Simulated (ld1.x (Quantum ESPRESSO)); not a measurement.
# Li, TM: a sweep of the radius of the local potential, part 2 of 2

One potential is built and tested. Then the radius of the local potential is changed, to learn what it costs or gains.

ld1.x (Quantum ESPRESSO) 7.5; first potential LDA (PZ), scalar-relativistic. Step numbers count through all parts.

## 4. Logarithmic derivatives

Taken from the files of the generation run. The phase is arctan(r·u′/u) with u = r·R, unwrapped, with energies in Ry. A pole is an energy at which the radial function vanishes at the test radius. The pseudo phase is shifted by a multiple of π to meet the all-electron one at the reference energy. Levels narrower than the energy grid can be missing from the poles. The last column is the largest difference on the grid between −1 and +1 Ry.

| channel | radius (bohr) | reference (Ry) | poles AE | poles PS | window around the reference with phases within 0.05 rad (Ry) | largest difference near zero (rad) |
| --- | --- | --- | --- | --- | --- | --- |
| s | 4.75 | -3.76 | 0.03, 1.77, 4.54 | 0.10, 1.97, 4.94 | below -0.4 | 0.755 |
| p | 4.75 | -0.08 | 0.20, 1.65, 4.04 | 0.20, 1.82, 4.61 | below 0.6 | 0.244 |
| d | 4.75 | -0.10 | 0.97, 2.98 | 0.97, 3.08 | below 1.6 | 0.002 |

Phases (rad) along the scan:

| E (Ry) | s AE | s PS | p AE | p PS |
| --- | --- | --- | --- | --- |
| -6.00 | 1.483 | 1.483 | 1.484 | 1.484 |
| -5.48 | 1.479 | 1.479 | 1.480 | 1.480 |
| -4.96 | 1.474 | 1.474 | 1.475 | 1.475 |
| -4.44 | 1.468 | 1.468 | 1.469 | 1.469 |
| -3.92 | 1.461 | 1.461 | 1.462 | 1.462 |
| -3.40 | 1.452 | 1.452 | 1.454 | 1.454 |
| -2.88 | 1.441 | 1.441 | 1.444 | 1.444 |
| -2.36 | 1.426 | 1.426 | 1.429 | 1.429 |
| -1.84 | 1.403 | 1.403 | 1.409 | 1.409 |
| -1.32 | 1.365 | 1.365 | 1.376 | 1.376 |
| -0.80 | 1.275 | 1.276 | 1.308 | 1.308 |
| -0.28 | 0.006 | 0.300 | 0.978 | 0.978 |
| 0.24 | -1.736 | -1.671 | -1.613 | -1.609 |
| 0.76 | -3.027 | -2.273 | -2.667 | -2.422 |
| 1.28 | -4.566 | -4.471 | -4.584 | -4.530 |
| 1.80 | -4.719 | -4.678 | -4.750 | -4.708 |
| 2.32 | -4.829 | -4.773 | -4.926 | -4.813 |
| 2.84 | -5.203 | -4.913 | -7.163 | -5.075 |
| 3.36 | -7.570 | -6.562 | -7.743 | -7.467 |
| 3.88 | -7.774 | -7.692 | -7.835 | -7.757 |
| 4.40 | -7.840 | -7.801 | -7.894 | -7.833 |
| 4.92 | -7.888 | -7.852 | -7.975 | -7.883 |

## 5. Cutoff and ghost test in a Bessel basis

A separate test, outside the generator: the pseudo-atom's Hamiltonian at the reference potential is diagonalised in spherical Bessel functions j_l(qr) that vanish at 20 bohr, with q² up to the cutoff.

All-electron valence levels (Ry): 1s -3.7559, 2s -0.2114, 2p -0.0829. The lowest levels of each channel (Ry) by cutoff; the last column sums, over occupied levels, occupation times the distance from the level at 400 Ry. A positive value at high cutoff is not a bound level.

| cutoff (Ry) | s #1 | s #2 | p #1 | d #1 | f #1 | Σ f·Δε (mRy) |
| --- | --- | --- | --- | --- | --- | --- |
| 8 | -1.1751 | -0.1101 | -0.0829 | 0.0443 | 0.0993 | 5228.9 |
| 25 | -2.1349 | -0.1552 | -0.0829 | 0.0443 | 0.0993 | 3264.3 |
| 50 | -2.9001 | -0.1742 | -0.0829 | 0.0443 | 0.0993 | 1714.8 |
| 100 | -3.4031 | -0.1830 | -0.0829 | 0.0443 | 0.0993 | 700.1 |
| 180 | -3.6472 | -0.1866 | -0.0829 | 0.0443 | 0.0993 | 208.3 |
| 400 | -3.7506 | -0.1880 | -0.0829 | 0.0443 | 0.0993 | 0.0 |

The sum stays within 10 mRy only somewhere over 300 Ry and within 1 mRy only somewhere over 300 Ry. The sum leaves out empty levels, which can need more. Ghost test: no level below the all-electron spectrum of its channel (s, p, d, f tested).

## 6. Changed: radius of the local potential (bohr) = 1.7

Input file Li.in:

```
 &input
   title='Li', zed=3., rel=1, dft='PZ', iswitch=3,
   config='[He] 2s1 2p0 3d-2',
   nld=3, rlderiv=4.75, eminld=-6.0, emaxld=5.0, deld=0.02
 /
 &inputp
   pseudotype=2, tm=.true., lloc=-1, rcloc=1.70,
   nlcc=.false.,
   file_pseudopw='Li.UPF', file_wfcaegen='ae.wfc', file_wfcncgen='nc.wfc', file_beta='beta', file_chi='chi'
 /
3
1S  1  0   2.00   0.00  0.35  0.35  0.0
2P  2  1   0.00   0.00  4.20  4.20  0.0
3D  3  2  -2.00  -0.10  4.40  4.40  0.0
 &test
   configts(1)='1s2 2s1 2p0'
 /
```

Started as:

```console
$ ld1.x < Li.in > Li.out
```

Output in Li.out (without the banner and most projector matrices):

```text
     Program LD1 v.7.5
     [... all-electron run as in step 2 ...]


     --------------------- Generating NC pseudopotential ---------------------

      Generating local potential from pseudized AE potential:
      Matching radius rcloc =   1.7000

      Local pseudo, rcloc= 1.693 Estimated cut-off energy=     8.09 Ry

      Wfc   1S  rcut= 0.350  Using Troullier-Martins method

      Wfc   2P  rcut= 4.164  Using Troullier-Martins method

      Wfc   3D  rcut= 4.377  Using Troullier-Martins method

       Warning: n=1, l=0 expected 0 nodes, found 1
       Setting wfc to zero for this iteration
       (This warning will only be printed once per wavefunction)

     ------------------- End of pseudopotential generation -------------------

     [... all-electron run as in step 2 ...]


     Computing logarithmic derivative in   4.74769
     Computing logarithmic derivative in   4.74769
     Computing the partial wave expansion
     R is outside the sphere for l=    0 j= 0.00
     R is outside the sphere for l=    1 j= 0.00
     R is outside the sphere for l=    2 j= 0.00

     ---------------------- Testing the pseudopotential ----------------------

     Li
     scalar relativistic calculation

     atomic number is  3.00   valence charge is  3.00
     dft =PZ   lsd =0 sic =0 latt =0  beta=0.20 tr2=1.0E-14
     mesh =1017 r(mesh) =  99.62247 xmin = -7.00 dx = 0.01250

     n l     nl             e AE (Ry)        e PS (Ry)    De AE-PS (Ry)
     1 0     1S   1( 2.00)       -3.75588       -3.75615        0.00027
     2 0     2S   1( 1.00)       -0.21144       -0.20587       -0.00557  !
     2 1     2P   1( 0.00)       -0.08292       -0.08292        0.00000

     eps = 2.7E-16  iter = 14

     Etot =     -14.669720 Ry,      -7.334860 Ha,    -199.591708 eV
     Etotps =   -14.623292 Ry,      -7.311646 Ha,    -198.960020 eV

     Ekin =      14.141764 Ry,       7.070882 Ha,     192.408503 eV
     Encl =     -17.963131 Ry,      -8.981566 Ha,    -244.400849 eV
     Ehrt =       7.936684 Ry,       3.968342 Ha,     107.984085 eV
     Ecxc =      -3.288947 Ry,      -1.644474 Ha,     -44.748408 eV
     Epseu=     -15.449661 Ry,      -7.724831 Ha,    -210.203351 eV

     ---------------------- End of pseudopotential test ----------------------
```

Wall time 0.65 s (1 thread, shared host). (Generation and the later configuration tests together.)

The test run was repeated on this file; only its results are given.

Energies count from the reference configuration 1s2 2s1 2p0; the error is all-electron less pseudo. Spin-polarised rows fill open shells by Hund's rule and count from the unpolarised reference.

```csv
valence configuration,charge,ΔE all-electron (eV),error AE − PS (meV)
1s2 2s0 2p0,+1,5.239,+126
1s2 2s0.5 2p0,+0.5,2.045,+49
1s2 2s0 2p1,0,1.754,+74
1s1 2s1 2p0,+1,67.377,-226
1s2 2s1 2p0 (spin-polarised),0,-0.233,-4.0
1s2 2s0.5 2p0 (spin-polarised),+0.5,1.953,+48
```

Compared with the first run, the loose cutoff stays at over 300 Ry, the largest error in the tests that it solved is -226 meV (1s1 2s1 2p0), there is no bound ghost and the phase difference near zero goes from 0.75 to 0.25 rad.

## 7. Changed: radius of the local potential (bohr) = 4.9

Edit Li.in of step 6 so:

```diff
@@ -3,6 +3,6 @@
    config='[He] 2s1 2p0 3d-2',
-   nld=3, rlderiv=4.75, eminld=-6.0, emaxld=5.0, deld=0.02
+   nld=3, rlderiv=5.30, eminld=-6.0, emaxld=5.0, deld=0.02
  /
  &inputp
-   pseudotype=2, tm=.true., lloc=-1, rcloc=1.70,
+   pseudotype=2, tm=.true., lloc=-1, rcloc=4.90,
    nlcc=.false.,
```

Started as:

```console
$ ld1.x < Li.in > Li.out
```

The output, Li.out (without the banner and most projector matrices):

```text
     Program LD1 v.7.5
     [... all-electron run as in step 2 ...]


     --------------------- Generating NC pseudopotential ---------------------

      Generating local potential from pseudized AE potential:
      Matching radius rcloc =   4.9000

      Local pseudo, rcloc= 4.960 Estimated cut-off energy=     2.56 Ry

      Wfc   1S  rcut= 0.350  Using Troullier-Martins method

      Wfc   2P  rcut= 4.164  Using Troullier-Martins method

      Wfc   3D  rcut= 4.377  Using Troullier-Martins method

       Warning: n=1, l=0 expected 0 nodes, found 1
       Setting wfc to zero for this iteration
       (This warning will only be printed once per wavefunction)

     ------------------- End of pseudopotential generation -------------------

     [... all-electron run as in step 2 ...]


     Computing logarithmic derivative in   5.31300
     Computing logarithmic derivative in   5.31300
     Computing the partial wave expansion
     R is outside the sphere for l=    0 j= 0.00
     R is outside the sphere for l=    1 j= 0.00
     R is outside the sphere for l=    2 j= 0.00

     ---------------------- Testing the pseudopotential ----------------------

     Li
     scalar relativistic calculation

     atomic number is  3.00   valence charge is  3.00
     dft =PZ   lsd =0 sic =0 latt =0  beta=0.20 tr2=1.0E-14
     mesh =1017 r(mesh) =  99.62247 xmin = -7.00 dx = 0.01250

     n l     nl             e AE (Ry)        e PS (Ry)    De AE-PS (Ry)
     1 0     1S   1( 2.00)       -3.75588       -3.75615        0.00027
     2 0     2S   1( 1.00)       -0.21144       -0.07399       -0.13745  !
     2 1     2P   1( 0.00)       -0.08292       -0.08292        0.00000

     eps = 6.8E-15  iter = 37

     Etot =     -14.669720 Ry,      -7.334860 Ha,    -199.591708 eV
     Etotps =   -13.850427 Ry,      -6.925214 Ha,    -188.444665 eV

     Ekin =      13.803235 Ry,       6.901618 Ha,     187.802582 eV
     Encl =      -5.426517 Ry,      -2.713259 Ha,     -73.831525 eV
     Ehrt =       7.259988 Ry,       3.629994 Ha,      98.777165 eV
     Ecxc =      -3.171874 Ry,      -1.585937 Ha,     -43.155545 eV
     Epseu=     -26.315259 Ry,     -13.157630 Ha,    -358.037341 eV

     ---------------------- End of pseudopotential test ----------------------
```

It took 0.94 s on 1 thread, shared host. This counts the later configuration tests of the new file too.

The new file went through the configuration test as well (its log is not shown).

The tests as a table, with energies relative to 1s2 2s1 2p0. Spin-polarised rows fill open shells by Hund's rule and count from the unpolarised reference.

```csv
valence configuration,charge,ΔE all-electron (eV),error AE − PS (meV)
1s2 2s0 2p0,+1,5.239,+2940
1s2 2s0.5 2p0,+0.5,2.045,+1199
1s2 2s0 2p1,0,1.754,+1890
1s1 2s1 2p0,+1,67.377,-1598
1s2 2s1 2p0 (spin-polarised),0,-0.233,-119
1s2 2s0.5 2p0 (spin-polarised),+0.5,1.953,+1153
```

Against the first potential, the loose cutoff stays at over 300 Ry, the largest error in the tests that it solved is +2940 meV (1s2 2s0 2p0), there is no bound ghost and the phase difference near zero goes from 0.75 to 2.73 rad.

## 8. All runs side by side

The summary covers parts 1 to 2.

Cutoffs, loose and tight: the cutoffs (Ry, on a coarse ladder) from which the occupation-weighted sum of valence levels, in a spherical-Bessel basis at the reference potential, stays within 10 and 1 mRy of its value at 400 Ry; empty and scattering waves don't count. Test errors are all-electron less pseudo. The phase difference is the largest within 1 Ry of zero, over the channels with partial waves. The table holds 4 more runs of the series, not printed above.

| radius of the local potential (bohr) | outcome | cutoff, loose | cutoff, tight | bound ghosts | largest test error (meV) | phase difference near zero (rad) |
| --- | --- | --- | --- | --- | --- | --- |
| 1.7 | generated | over 300 Ry | over 300 Ry | none | -226 | 0.254 |
| 2.36 | generated | over 300 Ry | over 300 Ry | none | -467 | 0.629 |
| 2.8 (first) | generated | over 300 Ry | over 300 Ry | none | -547 (2 tests unsolved) | 0.755 |
| 3.44 | generated | over 300 Ry | over 300 Ry | none | +692 (1 test unsolved) | 0.876 |
| 4.04 | generated | over 300 Ry | over 300 Ry | none | +2398 (1 test unsolved) | 1.388 |
| 4.46 | generated | over 300 Ry | over 300 Ry | none | +2673 | 1.954 |
| 4.9 | generated | over 300 Ry | over 300 Ry | none | +2940 | 2.728 |

What this shows: As the radius of the local potential grows from 1.7 to 4.9, the largest test error rises from 226 meV to 2940 meV. Runs with unsolved tests are left out of that trend.

The first potential by itself. Already in the reference configuration the 2s level is off by 318 meV; it has no partial wave or projector of its own. By total energies transferability is poor: the largest error is 547 meV on 67.4 eV, for 1s1 2s1 2p0. That test lies far up in energy; among those under 40 eV, nearer to bonding, the largest error is 329 meV. Of the tests 2 gave no usable energy difference, which is a warning in itself.
